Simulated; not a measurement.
# A two-dimensional sheet of SnO of the antiPbO type: a line through an energy map

How does the energy of a two-dimensional sheet of SnO of the antiPbO type (4 atoms in the cell) vary with thickness: height of O3 above O4, all heights scaled alike, at lattice constant a of the sheet (both vectors scaled alike) = 4.959 Å?

Method: DFT PBE+D3(BJ), scalar-relativistic, plane waves, PAW.

19 further runs of the same task are left out: 19 set aside as unsound or not needed. Runs told in other sessions of the task aren't counted.

### 1 Starting point

The structure is tetragonal, space group P4/nmm (No. 129). The conventional cell has a = 4.959 Å, b = 4.959 Å, c = 30.000 Å, α = 90.00°, β = 90.00°, γ = 90.00°. Sn (site symmetry -4m2) is surrounded by 4 O at 2.50 Å. O (site symmetry 4mm) is surrounded by 4 Sn at 2.50 Å.

Coordinates:

```xyz
4
Lattice="4.9590 0.0000 0.0000 0.0000 4.9590 0.0000 0.0000 0.0000 30.0000" Properties=species:S:1:pos:R:3 pbc="T T T"
Sn    0.0000    0.0000   15.0000
Sn    2.4795    2.4795   15.0000
O     0.0000    2.4795   15.3400
O     2.4795    0.0000   14.6600
```

This is the geometry of the first run shown, built on a cell relaxed beforehand with the same method.

### 2 Plan of the line

Atoms count from 1 in the order of the input.

The lattice constant and the thickness of a sheet are varied, nothing relaxed.

The axes are (1) lattice constant a of the sheet (both vectors scaled alike): 7 values from 4.487 to 4.959 Å; (2) thickness: height of O3 above O4, all heights scaled alike: 7 values from 0.680 to 0.775 Å.

Nothing else is relaxed. Points are written as (first, second).

### 3 Point (4.959 Å, 0.680 Å)

The sheet is isolated along c: the input cuts the Coulomb interaction between periodic copies.

The input, input.yaml:

```yaml
crystal:
  lattice:
    - [4.959, 0.0, 0.0]
    - [0.0, 4.959, 0.0]
    - [0.0, 0.0, 30.0]
  atoms:
    - { symbol: Sn, position: [0.0, 0.0, 0.5] }
    - { symbol: Sn, position: [0.5, 0.5, 0.5] }
    - { symbol: O, position: [0.0, 0.5, 0.5113333333] }
    - { symbol: O, position: [0.5, 0.0, 0.4886666667] }
  periodic: [true, true, false]
basis:
  ecutwfc: 420
kpoints:
  mp_grid: { grid: [8, 8, 1] }
hamiltonian:
  xc: pbe
  pseudopotentials: { kind: paw, paw: { folder: soft_1 } }
  dispersion: d3bj
scf:
  occupations: { method: gaussian, width: 0.01 }
output:
  forces: true
  stress: true
  eigenvalues: true
```

Started as:

```console
$ dft run input.yaml --threads 1 --pin off --max-ram 3072MiB --backend cpu --events-out ev --progress --plain --runs-dir out
```

Log, cut to the lines that bear on the results:

```text
Warning: RAYON_NUM_THREADS=1 ignored (pool sized by the plan → 1); use --threads N
[...]
Pseudopotentials: kind: paw
Pseudopotential: Sn, paw, valence charge 14, recommended cutoff 420 eV (normal), <dir>
Pseudopotential: O, paw, valence charge 6, recommended cutoff 420 eV (normal), <dir>
Functional definition: PBE
[...]
Crystal: 4 atoms, lattice volume = 737.750 Å³
Basis set: ecut = 420 eV, 14473 PW (Γ), exchange–correlation on 72×72×432 points (8 copies of the dense FFT grid, shifted against one another)
Bands: 24, of which v1, the nominal top of the filled ones, is band 20 counted from 1 (19 counted from 0)
Symmetry: 16 space group operations
Space group: P4/nmm (ITA 129), of the structure as read, at distance tolerance 9.0e-5 Å
k-points: 15 of 64
[...]
SCF iter   1: F=—  HF=-13186.523017 eV  |F-HF|=—  |Δ(HF+E_count)|=         —  Δρ=4.79e-2  dr2=2.31e1  ethr=3.10e-3  ⟨swp⟩=10.1  Hψ=2035  notcnv=0
[...]
SCF iter  11: F=-13180.869139 eV  HF=-13180.869139 eV  |F-HF|=5.22e-9  |Δ(HF+E_count)|=   5.17e-8  Δρ=1.00e-6  dr2=7.21e-9  ethr=2.50e-10  ⟨swp⟩=10.9  Hψ=2239  notcnv=0
[...]
SCF converged after 11 iterations
Free energy (F): -13180.869139 eV
[...]
E sigma→0 (E₀):  -13180.869139 eV
Fermi energy:    -3.307749 eV
[...]
--- Forces (eV/Å), atoms counted from 1 ---
  atom   1  Sn     0.00000000     0.00000000    -0.00000000
  atom   2  Sn    -0.00000000     0.00000000     0.00000000
  atom   3  O      0.00000000     0.00000000    -0.23793497
  atom   4  O     -0.00000000     0.00000000     0.23793497
[...]
--- 2D stress c σ (N/m, compression-positive) ---
       -3.036308       0.000000       0.000000
        0.000000      -3.036308       0.000000
        0.000000       0.000000       0.000000
  P = ½ c Tr σ = -3.0363 N/m
--- Band table (eV; the first three rows and the last of 15) ---
  k-point 0: bands = ["-25.5944", "-25.5044", "-25.4972", "-25.4972", "-25.4899", "-25.4711", "-25.4711", "-25.4408", "-25.3051", "-25.2978", "-21.0337", "-20.3989", "-9.8424", "-8.5566", "-8.5566", "-8.4783", "-6.9712", "-6.7927", "-6.7927", "-5.7039", "-2.6922", "-1.6753 (-1.6753°)", [...]
  ° read free of the cell's end (the report's vacuum.weakly_bound_levels)
```

Run time: 20 s. Hardware: 1 thread of Arm Neoverse V2, shared host; peak memory 0.76 GiB.

This gives gap on the mesh 0.41 eV (a mesh can miss band crossings, so it may be none).

### 4 The run at (4.959 Å, 0.696 Å)

Edit input.yaml of step 3 so:

```diff
@@ -8,4 +8,4 @@
     - { symbol: Sn, position: [0.5, 0.5, 0.5] }
-    - { symbol: O, position: [0.0, 0.5, 0.5113333333] }
-    - { symbol: O, position: [0.5, 0.0, 0.4886666667] }
+    - { symbol: O, position: [0.0, 0.5, 0.5116] }
+    - { symbol: O, position: [0.5, 0.0, 0.4884] }
   periodic: [true, true, false]
```

Started as:

```console
$ dft run input.yaml --threads 1 --pin off --max-ram 3072MiB --backend cpu --events-out ev --progress --plain --runs-dir out
```

Log, cut to the lines that bear on the results:

```text
[...]
SCF converged after 12 iterations
Free energy (F): -13180.865243 eV
[...]
E sigma→0 (E₀):  -13180.865243 eV
Fermi energy:    -3.318016 eV
[...]
--- Forces (eV/Å), atoms counted from 1 ---
  atom   1  Sn    -0.00000000     0.00000000    -0.00000000
  atom   2  Sn     0.00000000     0.00000000     0.00000000
  atom   3  O      0.00000000     0.00000000    -0.24908116
  atom   4  O     -0.00000000     0.00000000     0.24908116
[...]
--- 2D stress c σ (N/m, compression-positive) ---
       -3.045803       0.000000       0.000000
        0.000000      -3.045803       0.000000
        0.000000       0.000000       0.000000
  P = ½ c Tr σ = -3.0458 N/m
--- Band table (eV; the first three rows and the last of 15) ---
  k-point 0: bands = ["-25.6033", "-25.5136", "-25.5068", "-25.5068", "-25.4991", "-25.4807", "-25.4807", "-25.4510", "-25.3154", "-25.3081", "-21.0378", "-20.4064", "-9.8595", "-8.5572", "-8.5572", "-8.4863", "-6.9695", "-6.7969", "-6.7969", "-5.7071", "-2.7052", "-1.6816 (-1.6816°)", [...]
  ° read free of the cell's end (the report's vacuum.weakly_bound_levels)
```

It took 23 s on 1 thread of Arm Neoverse V2, shared host; peak memory 0.76 GiB.

Read from this run: gap on the mesh 0.41 eV (a mesh can miss band crossings, so it may be none).

### 5 The run at (4.959 Å, 0.712 Å)

Edit input.yaml of step 4 so:

```diff
@@ -8,4 +8,4 @@
     - { symbol: Sn, position: [0.5, 0.5, 0.5] }
-    - { symbol: O, position: [0.0, 0.5, 0.5116] }
-    - { symbol: O, position: [0.5, 0.0, 0.4884] }
+    - { symbol: O, position: [0.0, 0.5, 0.5118666667] }
+    - { symbol: O, position: [0.5, 0.0, 0.4881333333] }
   periodic: [true, true, false]
```

Started as:

```console
$ dft run input.yaml --threads 1 --pin off --max-ram 3072MiB --backend cpu --events-out ev --progress --plain --runs-dir out
```

Log, cut to the lines that bear on the results:

```text
[...]
SCF converged after 11 iterations
Free energy (F): -13180.861167 eV
[...]
E sigma→0 (E₀):  -13180.861167 eV
Fermi energy:    -3.328404 eV
[...]
--- Forces (eV/Å), atoms counted from 1 ---
  atom   1  Sn     0.00000000     0.00000000    -0.00000000
  atom   2  Sn    -0.00000000     0.00000000     0.00000000
  atom   3  O      0.00000000     0.00000000    -0.26048823
  atom   4  O     -0.00000000     0.00000000     0.26048823
[...]
--- 2D stress c σ (N/m, compression-positive) ---
       -3.056373       0.000000       0.000000
        0.000000      -3.056373       0.000000
        0.000000       0.000000       0.000000
  P = ½ c Tr σ = -3.0564 N/m
--- Band table (eV; the first three rows and the last of 15) ---
  k-point 0: bands = ["-25.6123", "-25.5231", "-25.5165", "-25.5165", "-25.5086", "-25.4904", "-25.4904", "-25.4615", "-25.3259", "-25.3186", "-21.0418", "-20.4138", "-9.8769", "-8.5577", "-8.5577", "-8.4944", "-6.9677", "-6.8010", "-6.8010", "-5.7104", "-2.7185", "-1.6881 (-1.6881°)", [...]
  ° read free of the cell's end (the report's vacuum.weakly_bound_levels)
```

Wall time 24 s (1 thread of Arm Neoverse V2, shared host); peak memory 0.75 GiB.

From the log: gap on the mesh 0.42 eV (a mesh can miss band crossings, so it may be none).

### 6 Grid point (4.959 Å, 0.727 Å)

Edit input.yaml of step 5 so:

```diff
@@ -8,4 +8,4 @@
     - { symbol: Sn, position: [0.5, 0.5, 0.5] }
-    - { symbol: O, position: [0.0, 0.5, 0.5118666667] }
-    - { symbol: O, position: [0.5, 0.0, 0.4881333333] }
+    - { symbol: O, position: [0.0, 0.5, 0.5121166667] }
+    - { symbol: O, position: [0.5, 0.0, 0.4878833333] }
   periodic: [true, true, false]
```

Started as:

```console
$ dft run input.yaml --threads 1 --pin off --max-ram 3072MiB --backend cpu --events-out ev --progress --plain --runs-dir out
```

Log, cut to the lines that bear on the results:

```text
[...]
SCF converged after 11 iterations
Free energy (F): -13180.857178 eV
[...]
E sigma→0 (E₀):  -13180.857178 eV
Fermi energy:    -3.338280 eV
[...]
--- Forces (eV/Å), atoms counted from 1 ---
  atom   1  Sn     0.00000000     0.00000000    -0.00000000
  atom   2  Sn    -0.00000000     0.00000000     0.00000000
  atom   3  O     -0.00000000     0.00000000    -0.27141998
  atom   4  O      0.00000000     0.00000000     0.27141998
[...]
--- 2D stress c σ (N/m, compression-positive) ---
       -3.067347       0.000000       0.000000
        0.000000      -3.067347       0.000000
        0.000000       0.000000       0.000000
  P = ½ c Tr σ = -3.0673 N/m
--- Band table (eV; the first three rows and the last of 15) ---
  k-point 0: bands = ["-25.6210", "-25.5322", "-25.5259", "-25.5259", "-25.5176", "-25.4997", "-25.4997", "-25.4715", "-25.3359", "-25.3286", "-21.0456", "-20.4208", "-9.8935", "-8.5582", "-8.5582", "-8.5022", "-6.9659", "-6.8049", "-6.8049", "-5.7134", "-2.7312", "-1.6943 (-1.6943°)", [...]
  ° read free of the cell's end (the report's vacuum.weakly_bound_levels)
```

It took 23 s on 1 thread of Arm Neoverse V2, shared host; peak memory 0.76 GiB.

From the log: gap on the mesh 0.42 eV (a mesh can miss band crossings, so it may be none).

### 7 Changing settings: xc pbesol, occupations.method methfessel_paxton, occupations.width 0.025

Edit input.yaml of step 6 so:

```diff
@@ -16,3 +16,3 @@
 hamiltonian:
-  xc: pbe
+  xc: pbesol
   pseudopotentials: { kind: paw, paw: { folder: soft_1 } }
@@ -20,6 +20,6 @@
 scf:
-  occupations: { method: gaussian, width: 0.01 }
+  occupations: { method: methfessel_paxton, width: 0.025 }
 output:
   forces: true
+  eigenvalues: true
   stress: true
-  eigenvalues: true
```

Started as:

```console
$ dft run input.yaml --threads 1 --pin off --max-ram 3072MiB --backend cpu --events-out ev --progress --plain --runs-dir out
```

Log, cut to the lines that bear on the results:

```text
Warning: <dir> the record states the generating functional pbe (its physics header spells it `PBE`), which answers neither for hamiltonian.xc's functional nor for the pbesol family's — results may be inconsistent (PPs are generated against a specific XC)
[...]
Warning: RAYON_NUM_THREADS=1 ignored (pool sized by the plan → 1); use --threads N
[...]
[... 3 set-up lines as earlier in the session ...]
Functional definition: PBEsol
[...]
Crystal: 4 atoms, lattice volume = 737.750 Å³
Basis set: ecut = 420 eV, 14473 PW (Γ), exchange–correlation on 72×72×432 points (8 copies of the dense FFT grid, shifted against one another)
Bands: 24, of which v1, the nominal top of the filled ones, is band 20 counted from 1 (19 counted from 0)
[... 2 set-up lines as earlier in the session ...]
k-points: 15 of 64
[...]
Free energy (F): -13018.224373 eV
[...]
E sigma→0 (E₀):  -13018.224373 eV
Fermi energy:    -3.441227 eV
Step filling:    the computed levels leave a gap of 0.4061 eV = 16.2 smearing widths at the electron count; against every level under it full and every level over it empty, smearing changes F+E_penalty+E_count by +1.39e-29 meV and its σ→0 estimate by -4.48e-28 meV
[...]
--- Forces (eV/Å), atoms counted from 1 ---
  atom   1  Sn    -0.00000000     0.00000000    -0.00000000
  atom   2  Sn     0.00000000     0.00000000     0.00000000
  atom   3  O     -0.00000000     0.00000000    -0.35380517
  atom   4  O      0.00000000     0.00000000     0.35380517
[...]
--- 2D stress c σ (N/m, compression-positive) ---
       -4.413481       0.000000       0.000000
        0.000000      -4.413481       0.000000
        0.000000       0.000000       0.000000
  P = ½ c Tr σ = -4.4135 N/m
--- Band table (eV; the first three rows and the last of 15) ---
[... band rows left out ...]
[...]
  ° read free of the cell's end (the report's vacuum.weakly_bound_levels)
```

It took 19 s on 1 thread of Arm Neoverse V2, shared host; peak memory 0.76 GiB.

```
    run     ending   energy change  gap (eV)  force (eV/Å)  cycles  time
 step 6  converged               -      0.42          0.27      11  23 s
variant  converged  not comparable      0.41          0.35      10  19 s
```

Total energies don't compare across a change of functional; the largest force goes from 0.27 to 0.35 eV/Å. The smearing changed too.

[end of part 1 of 2]
